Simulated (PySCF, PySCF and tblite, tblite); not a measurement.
# cyclooctasulfur (S₈): a path driven as ring inversion, and NMR exchange, part 2 of 3

PySCF and tblite. Atoms count from 0.

### 15 Shieldings, end: PBE0/pcSseg-1

What the job is given:

```
{"job": {"kind": "nmr", "xc": "PBE0", "basis": "pcSseg-1", "pop": false}, "charge": 0, "multiplicity": 1}
S     -1.750772    -1.073815    -1.356684
S     -2.161890     0.133358     0.247333
S     -1.454750     2.037573    -0.286211
S      0.350893     1.731653    -1.183899
S      1.898950     1.585498     0.134103
S      1.941464    -0.422865     0.752337
S      1.620361    -1.526464    -0.943279
S     -0.259230    -2.334082    -0.701409
```

The program printed:

```text
coarse grid: 12992 points
cycle   1  E = -3184.2378636943  dE =  1.381e+00  |g| = 2.962e-01  |ddm| = 3.917e+00
cycle   2  E = -3184.2411485963  dE = -3.285e-03  |g| = 2.584e-01  |ddm| = 5.280e-01
cycle   3  E = -3184.2579421457  dE = -1.679e-02  |g| = 5.845e-02  |ddm| = 3.618e-01
cycle   4  E = -3184.2587460946  dE = -8.039e-04  |g| = 2.722e-02  |ddm| = 1.048e-01
cycle   5  E = -3184.2589561295  dE = -2.100e-04  |g| = 5.996e-03  |ddm| = 3.836e-02
cycle   6  E = -3184.2589660684  dE = -9.939e-06  |g| = 1.871e-03  |ddm| = 1.024e-02
final grid: 93968 points
cycle   7  E = -3184.3220684015  dE = -3.273e-05  |g| = 5.839e-03  |ddm| = 3.489e-02
cycle   8  E = -3184.3220655683  dE =  2.833e-06  |g| = 6.147e-03  |ddm| = 1.514e-02
cycle   9  E = -3184.3220745858  dE = -9.017e-06  |g| = 1.752e-03  |ddm| = 9.207e-03
cycle  10  E = -3184.3220754285  dE = -8.427e-07  |g| = 2.885e-04  |ddm| = 2.400e-03
cycle  11  E = -3184.3220754505  dE = -2.197e-08  |g| = 8.767e-05  |ddm| = 4.458e-04
cycle  12  E = -3184.3220754525  dE = -2.029e-09  |g| = 2.902e-05  |ddm| = 1.347e-04
cycle  13  E = -3184.3220754527  dE = -2.237e-10  |g| = 4.979e-06  |ddm| = 3.974e-05
converged SCF energy = -3184.3220754527

GIAO shielding tensors (ppm)
atom      isotropic    diamagn.    paramagn.     s11        s22        s33       span
  0 S      202.701    1052.287    -849.586    -59.326    255.635    411.794    471.120
  1 S      218.276    1052.474    -834.198      7.768    272.248    374.811    367.043
  2 S      276.416    1052.794    -776.379     48.374    283.465    497.407    449.033
  3 S      322.580    1052.158    -729.578     42.198    337.600    587.943    545.744
  4 S      277.192    1052.771    -775.579     48.150    286.553    496.873    448.722
  5 S      217.431    1052.449    -835.018      8.389    271.510    372.395    364.007
  6 S      203.821    1052.261    -848.440    -58.327    255.344    414.446    472.773
  7 S      200.623    1052.352    -851.729    119.122    151.457    331.290    212.168
```

It took 23 s on 1 thread of Arm Neoverse V2, shared host; peak memory 0.83 GiB.

This run: HOMO -6.94 eV, LUMO -2.52 eV; dipole 0.13 D.

### 16 Single-point energy, minimum 1: PBE0/pcSseg-1

What the job is given:

```
{"job": {"kind": "sp", "xc": "PBE0", "basis": "pcSseg-1", "pop": false}, "charge": 0, "multiplicity": 1}
S     -1.621346    -1.328481    -1.292917
S     -2.312342     0.504611    -0.655434
S     -0.942848     2.013129    -0.956138
S      0.249508     1.980857     0.710304
S      2.115298     1.277326     0.052128
S      1.713761    -0.267791    -1.217366
S      1.435587    -2.049130    -0.266709
S     -0.586601    -2.084770     0.305353
```

The program printed:

```text
coarse grid: 12992 points
cycle   1  E = -3184.2393616801  dE =  1.381e+00  |g| = 2.960e-01  |ddm| = 3.917e+00
cycle   2  E = -3184.2426742508  dE = -3.313e-03  |g| = 2.581e-01  |ddm| = 5.272e-01
cycle   3  E = -3184.2594177497  dE = -1.674e-02  |g| = 5.840e-02  |ddm| = 3.613e-01
cycle   4  E = -3184.2602203478  dE = -8.026e-04  |g| = 2.719e-02  |ddm| = 1.048e-01
cycle   5  E = -3184.2604297987  dE = -2.095e-04  |g| = 5.998e-03  |ddm| = 3.832e-02
cycle   6  E = -3184.2604397451  dE = -9.946e-06  |g| = 1.868e-03  |ddm| = 1.024e-02
final grid: 93968 points
cycle   7  E = -3184.3220610803  dE = -3.192e-05  |g| = 5.745e-03  |ddm| = 3.416e-02
cycle   8  E = -3184.3220578097  dE =  3.271e-06  |g| = 6.192e-03  |ddm| = 1.491e-02
cycle   9  E = -3184.3220670994  dE = -9.290e-06  |g| = 1.751e-03  |ddm| = 9.269e-03
cycle  10  E = -3184.3220679450  dE = -8.456e-07  |g| = 2.800e-04  |ddm| = 2.402e-03
cycle  11  E = -3184.3220679658  dE = -2.072e-08  |g| = 8.322e-05  |ddm| = 4.283e-04
cycle  12  E = -3184.3220679676  dE = -1.828e-09  |g| = 2.698e-05  |ddm| = 1.274e-04
cycle  13  E = -3184.3220679678  dE = -2.019e-10  |g| = 5.056e-06  |ddm| = 3.723e-05
converged SCF energy = -3184.3220679678
```

Wall time 11 s (1 thread of Arm Neoverse V2, shared host); peak memory 0.7 GiB.

In short: HOMO -6.94 eV, LUMO -2.52 eV; dipole 0.13 D.

Single-point energy, saddle of leg 2: PBE0/pcSseg-1:

What the job is given:

```
{"job": {"kind": "sp", "xc": "PBE0", "basis": "pcSseg-1", "pop": false}, "charge": 0, "multiplicity": 1}
S     -1.948086    -1.397719    -0.534083
S     -2.401228     0.518444    -0.004456
S     -0.885349     1.699772    -0.822563
S      0.288627     2.340361     0.674880
S      1.782825     0.853032     1.115290
S      2.183391    -0.051465    -0.622224
S      1.312316    -2.016332    -0.477870
S     -0.332495    -1.946093     0.671028
```

The program printed:

```text
coarse grid: 12992 points
cycle   1  E = -3184.2377921814  dE =  1.363e+00  |g| = 2.925e-01  |ddm| = 3.918e+00
cycle   2  E = -3184.2409889871  dE = -3.197e-03  |g| = 2.545e-01  |ddm| = 5.218e-01
cycle   3  E = -3184.2574177543  dE = -1.643e-02  |g| = 5.194e-02  |ddm| = 3.587e-01
cycle   4  E = -3184.2580907910  dE = -6.730e-04  |g| = 2.147e-02  |ddm| = 9.727e-02
cycle   5  E = -3184.2582214508  dE = -1.307e-04  |g| = 4.960e-03  |ddm| = 3.334e-02
cycle   6  E = -3184.2582286351  dE = -7.184e-06  |g| = 1.068e-03  |ddm| = 8.929e-03
final grid: 93968 points
cycle   7  E = -3184.3208710459  dE = -3.329e-05  |g| = 5.239e-03  |ddm| = 3.424e-02
cycle   8  E = -3184.3208709614  dE =  8.456e-08  |g| = 4.577e-03  |ddm| = 1.387e-02
cycle   9  E = -3184.3208756977  dE = -4.736e-06  |g| = 1.505e-03  |ddm| = 8.509e-03
cycle  10  E = -3184.3208764452  dE = -7.474e-07  |g| = 2.003e-04  |ddm| = 2.601e-03
cycle  11  E = -3184.3208764565  dE = -1.134e-08  |g| = 6.526e-05  |ddm| = 3.701e-04
cycle  12  E = -3184.3208764576  dE = -1.052e-09  |g| = 2.877e-05  |ddm| = 1.212e-04
cycle  13  E = -3184.3208764578  dE = -2.392e-10  |g| = 5.396e-06  |ddm| = 4.062e-05
converged SCF energy = -3184.3208764578
```

It took 11 s on 1 thread of Arm Neoverse V2, shared host; peak memory 0.7 GiB.

Key values: HOMO -7.08 eV, LUMO -2.60 eV; dipole 0.13 D.

Single-point energy, minimum 2: PBE0/pcSseg-1:

What the job is given:

```
{"job": {"kind": "sp", "xc": "PBE0", "basis": "pcSseg-1", "pop": false}, "charge": 0, "multiplicity": 1}
S     -1.894841    -1.353013    -0.781329
S     -2.164808     0.559242    -0.065050
S     -1.129910     1.759255    -1.363641
S      0.524217     2.467505    -0.278851
S      1.223910     0.871055     0.778939
S      2.505277    -0.308079    -0.281471
S      1.296530    -1.643508    -1.363988
S     -0.174202    -2.229799    -0.064128
```

The program printed:

```text
coarse grid: 12992 points
cycle   1  E = -3184.2393833518  dE =  1.381e+00  |g| = 2.961e-01  |ddm| = 3.917e+00
cycle   2  E = -3184.2426535374  dE = -3.270e-03  |g| = 2.585e-01  |ddm| = 5.280e-01
cycle   3  E = -3184.2594468057  dE = -1.679e-02  |g| = 5.863e-02  |ddm| = 3.620e-01
cycle   4  E = -3184.2602563287  dE = -8.095e-04  |g| = 2.727e-02  |ddm| = 1.051e-01
cycle   5  E = -3184.2604671662  dE = -2.108e-04  |g| = 5.993e-03  |ddm| = 3.842e-02
cycle   6  E = -3184.2604770890  dE = -9.923e-06  |g| = 1.875e-03  |ddm| = 1.025e-02
final grid: 93968 points
cycle   7  E = -3184.3220718441  dE = -3.109e-05  |g| = 5.751e-03  |ddm| = 3.403e-02
cycle   8  E = -3184.3220686688  dE =  3.175e-06  |g| = 6.184e-03  |ddm| = 1.504e-02
cycle   9  E = -3184.3220779245  dE = -9.256e-06  |g| = 1.746e-03  |ddm| = 9.260e-03
cycle  10  E = -3184.3220787613  dE = -8.368e-07  |g| = 2.832e-04  |ddm| = 2.392e-03
cycle  11  E = -3184.3220787825  dE = -2.113e-08  |g| = 8.566e-05  |ddm| = 4.353e-04
cycle  12  E = -3184.3220787844  dE = -1.955e-09  |g| = 2.725e-05  |ddm| = 1.301e-04
cycle  13  E = -3184.3220787846  dE = -2.037e-10  |g| = 4.858e-06  |ddm| = 3.771e-05
converged SCF energy = -3184.3220787846
```

It took 11 s on 1 thread of Arm Neoverse V2, shared host; peak memory 0.7 GiB.

This run: HOMO -6.94 eV, LUMO -2.52 eV; dipole 0.13 D.

### 17 Single-point energy, saddle of leg 3: PBE0/pcSseg-1

What the job is given:

```
{"job": {"kind": "sp", "xc": "PBE0", "basis": "pcSseg-1", "pop": false}, "charge": 0, "multiplicity": 1}
S     -1.953710    -1.362629    -0.600130
S     -1.960610     0.323116     0.633239
S     -1.454376     1.916537    -0.478248
S      0.690849     2.084632    -0.574592
S      1.373418     1.379905     1.167574
S      2.287417    -0.517883     0.718089
S      1.326713    -1.387430    -0.815326
S     -0.309701    -2.436247    -0.050605
```

The program printed:

```text
coarse grid: 12992 points
cycle   1  E = -3184.2376625390  dE =  1.363e+00  |g| = 2.926e-01  |ddm| = 3.918e+00
cycle   2  E = -3184.2408686215  dE = -3.206e-03  |g| = 2.545e-01  |ddm| = 5.218e-01
cycle   3  E = -3184.2572991877  dE = -1.643e-02  |g| = 5.190e-02  |ddm| = 3.587e-01
cycle   4  E = -3184.2579712822  dE = -6.721e-04  |g| = 2.147e-02  |ddm| = 9.725e-02
cycle   5  E = -3184.2581019041  dE = -1.306e-04  |g| = 4.963e-03  |ddm| = 3.335e-02
cycle   6  E = -3184.2581090989  dE = -7.195e-06  |g| = 1.068e-03  |ddm| = 8.933e-03
final grid: 93968 points
cycle   7  E = -3184.3208588414  dE = -3.225e-05  |g| = 5.223e-03  |ddm| = 3.435e-02
cycle   8  E = -3184.3208588048  dE =  3.656e-08  |g| = 4.566e-03  |ddm| = 1.385e-02
cycle   9  E = -3184.3208635483  dE = -4.743e-06  |g| = 1.480e-03  |ddm| = 8.453e-03
cycle  10  E = -3184.3208642719  dE = -7.235e-07  |g| = 1.984e-04  |ddm| = 2.585e-03
cycle  11  E = -3184.3208642833  dE = -1.147e-08  |g| = 5.920e-05  |ddm| = 3.682e-04
cycle  12  E = -3184.3208642843  dE = -9.486e-10  |g| = 2.142e-05  |ddm| = 1.106e-04
converged SCF energy = -3184.3208642843
```

Wall time 10 s (1 thread of Arm Neoverse V2, shared host); peak memory 0.7 GiB.

In short: HOMO -7.08 eV, LUMO -2.60 eV; dipole 0.13 D.

### 18 The path in numbers

What the job is given:

```
{"job": {"smiles": "S1SSSSSSS1", "charge": 0, "mult": 1, "motion": "ring", "what": "8-membered ring", "atoms": [0, 1, 2, 3, 4, 5, 6, 7], "ring": [0, 1, 2, 3, 4, 5, 6, 7], "study": "path", "level": {"kind": "nmr", "xc": "PBE0", "basis": "pcSseg-1"}, "fields": [300, 400, 700], "first": 4, "seed": 734, "kind": "path"}, "charge": 0, "multiplicity": 1}
S     -1.916892    -1.241309    -1.176036
S     -2.343114     0.462342    -0.108024
S     -1.237891     2.009835    -0.888743
S      0.433421     2.265716     0.280409
S      2.010782     1.311715    -0.629208
S      2.253399    -0.527900     0.255060
S      1.332599    -1.939545    -0.921851
S     -0.523246    -2.331440    -0.129603
```

The program printed:

```text
stationary points (kcal/mol above the start)
  n  kind          group   xTB      DFT    lowest mode
  0  minimum      D4d      0.00     0.00      61.4
  1  saddle       Cs      20.70    28.86    -157.5
  2  intermediate Cs       7.38     8.90      41.3
  3  saddle       C2       9.03     9.74     -31.1
  4  intermediate Cs       7.38     8.90      41.0
  5  saddle       C2       9.03     9.74     -31.2
  6  minimum      Cs       7.38     8.90      41.0

GFN2-xTB energies: T/K, barrier G, reaction G (kcal/mol), k forward, k back (1/s)
 150.00    20.37     7.21   5.21e-17   2.06e-07
 200.00    20.41     7.19   1.66e-09     0.0148
 250.00    20.47     7.17   5.29e-05       12.3
 298.15    20.55     7.16      0.043        958
 350.00    20.65     7.16       7.45   2.74e+04
 400.00    20.76     7.15        302   3.06e+05
 500.00    21.02     7.16   5.39e+04   9.04e+06

PBE0/pcSseg-1 + D3(BJ) energies: T/K, barrier G, reaction G (kcal/mol), k forward, k back (1/s)
 150.00    28.53     8.72   6.71e-29   4.29e-17
 200.00    28.57     8.70      2e-18   8.12e-10
 250.00    28.63     8.69   3.89e-12   1.92e-05
 298.15    28.71     8.68   4.48e-08     0.0129
 350.00    28.81     8.67   5.97e-05       1.94
 400.00    28.92     8.67     0.0105       71.6
 500.00    29.18     8.67       14.6   1.13e+04
```

Barriers by level (kcal/mol; entropies in cal/(mol K)). Zero-point and thermal terms come from xTB in every row. ΔG‡ leaves symmetry out; the rate counts equivalent paths (a factor of 8 or 16) and all 3 saddles; effective ΔG‡, where given, is the barrier that would give that rate by Eyring's equation alone:

```csv
level,ΔE‡,with zero-point,ΔH‡,ΔS‡,ΔG‡ (298 K),ΔE of reaction,k at 298 K (1/s),effective ΔG‡
GFN2-xTB,20.70,20.38,20.07,-1.6,20.55,7.38,0.043,19.32
PBE0/pcSseg-1 + D3(BJ),28.86,28.54,28.23,-1.6,28.71,8.90,4.5e-08,27.48
```

### 19 Shieldings, start: PBE0/STO-3G

What the job is given:

```
{"job": {"kind": "nmr", "xc": "PBE0", "basis": "STO-3G", "pop": false}, "charge": 0, "multiplicity": 1}
S     -1.916892    -1.241309    -1.176036
S     -2.343114     0.462342    -0.108024
S     -1.237891     2.009835    -0.888743
S      0.433421     2.265716     0.280409
S      2.010782     1.311715    -0.629208
S      2.253399    -0.527900     0.255060
S      1.332599    -1.939545    -0.921851
S     -0.523246    -2.331440    -0.129603
```

The program printed:

```text
coarse grid: 12992 points
cycle   1  E = -3149.3140985059  dE = -3.439e-01  |g| = 1.539e-01  |ddm| = 5.232e+00
cycle   2  E = -3149.3276993290  dE = -1.360e-02  |g| = 1.631e-02  |ddm| = 5.582e-01
cycle   3  E = -3149.3278873145  dE = -1.880e-04  |g| = 7.922e-04  |ddm| = 6.169e-02
cycle   4  E = -3149.3278878327  dE = -5.182e-07  |g| = 2.962e-04  |ddm| = 4.032e-03
final grid: 93968 points
cycle   5  E = -3149.2980670371  dE = -1.901e-06  |g| = 3.152e-04  |ddm| = 7.410e-03
cycle   6  E = -3149.2980670437  dE = -6.548e-09  |g| = 3.211e-04  |ddm| = 1.504e-03
cycle   7  E = -3149.2980670944  dE = -5.073e-08  |g| = 4.372e-05  |ddm| = 8.186e-04
cycle   8  E = -3149.2980670954  dE = -9.659e-10  |g| = 1.059e-05  |ddm| = 1.207e-04
converged SCF energy = -3149.2980670954

GIAO shielding tensors (ppm)
atom      isotropic    diamagn.    paramagn.     s11        s22        s33       span
  0 S      540.250    1043.110    -502.860    420.577    509.569    690.604    270.027
  1 S      540.376    1043.499    -503.123    420.644    509.978    690.505    269.861
  2 S      540.160    1043.136    -502.976    420.079    510.151    690.250    270.171
  3 S      540.342    1043.533    -503.191    420.375    510.445    690.208    269.833
  4 S      540.230    1043.157    -502.927    420.551    509.581    690.557    270.005
  5 S      540.244    1043.531    -503.286    420.490    509.730    690.512    270.022
  6 S      540.315    1043.133    -502.819    420.286    510.300    690.358    270.072
  7 S      540.298    1043.499    -503.201    420.293    510.250    690.352    270.058
```

Wall time 4.8 s (1 thread of Arm Neoverse V2, shared host); peak memory 0.56 GiB.

In short: HOMO -3.55 eV, LUMO 2.68 eV; dipole 0.00 D.

The input is unsound on purpose (minimal basis), so these values are not to be used.

### 20 Single-point energy, saddle of leg 1: PBE0/STO-3G

What the job is given:

```
{"job": {"kind": "sp", "xc": "PBE0", "basis": "STO-3G", "pop": false}, "charge": 0, "multiplicity": 1}
S     -1.858245    -1.240876    -0.811610
S     -2.573942     0.547581    -0.141222
S     -1.186339     1.992749    -0.523743
S      0.223315     1.694488     1.030021
S      2.016758     1.459675     0.210754
S      2.614054    -0.510301    -0.375794
S      1.266193    -2.151477    -0.108778
S     -0.501794    -1.791839     0.720372
```

The program printed:

```text
coarse grid: 12992 points
cycle   1  E = -3149.2681650781  dE = -3.883e-01  |g| = 1.691e-01  |ddm| = 5.234e+00
cycle   2  E = -3149.2788758585  dE = -1.071e-02  |g| = 1.013e-01  |ddm| = 6.798e-01
cycle   3  E = -3149.2822812849  dE = -3.405e-03  |g| = 6.392e-02  |ddm| = 3.907e-01
cycle   4  E = -3149.2844346704  dE = -2.153e-03  |g| = 6.963e-03  |ddm| = 1.555e-01
cycle   5  E = -3149.2844583252  dE = -2.365e-05  |g| = 1.802e-03  |ddm| = 2.035e-02
cycle   6  E = -3149.2844599724  dE = -1.647e-06  |g| = 2.169e-04  |ddm| = 4.265e-03
final grid: 93968 points
cycle   7  E = -3149.2532921189  dE = -1.707e-06  |g| = 3.441e-04  |ddm| = 7.029e-03
cycle   8  E = -3149.2532921330  dE = -1.410e-08  |g| = 3.307e-04  |ddm| = 2.121e-03
cycle   9  E = -3149.2532922038  dE = -7.084e-08  |g| = 4.022e-05  |ddm| = 1.120e-03
cycle  10  E = -3149.2532922047  dE = -9.395e-10  |g| = 1.246e-05  |ddm| = 1.329e-04
converged SCF energy = -3149.2532922047
```

Wall time 1.9 s (1 thread of Arm Neoverse V2, shared host); peak memory 0.44 GiB.

This run: HOMO -2.40 eV, LUMO 2.03 eV; dipole 0.73 D.

The input is unsound on purpose (minimal basis), so these values are not to be used.

[end of part 2 of 3]
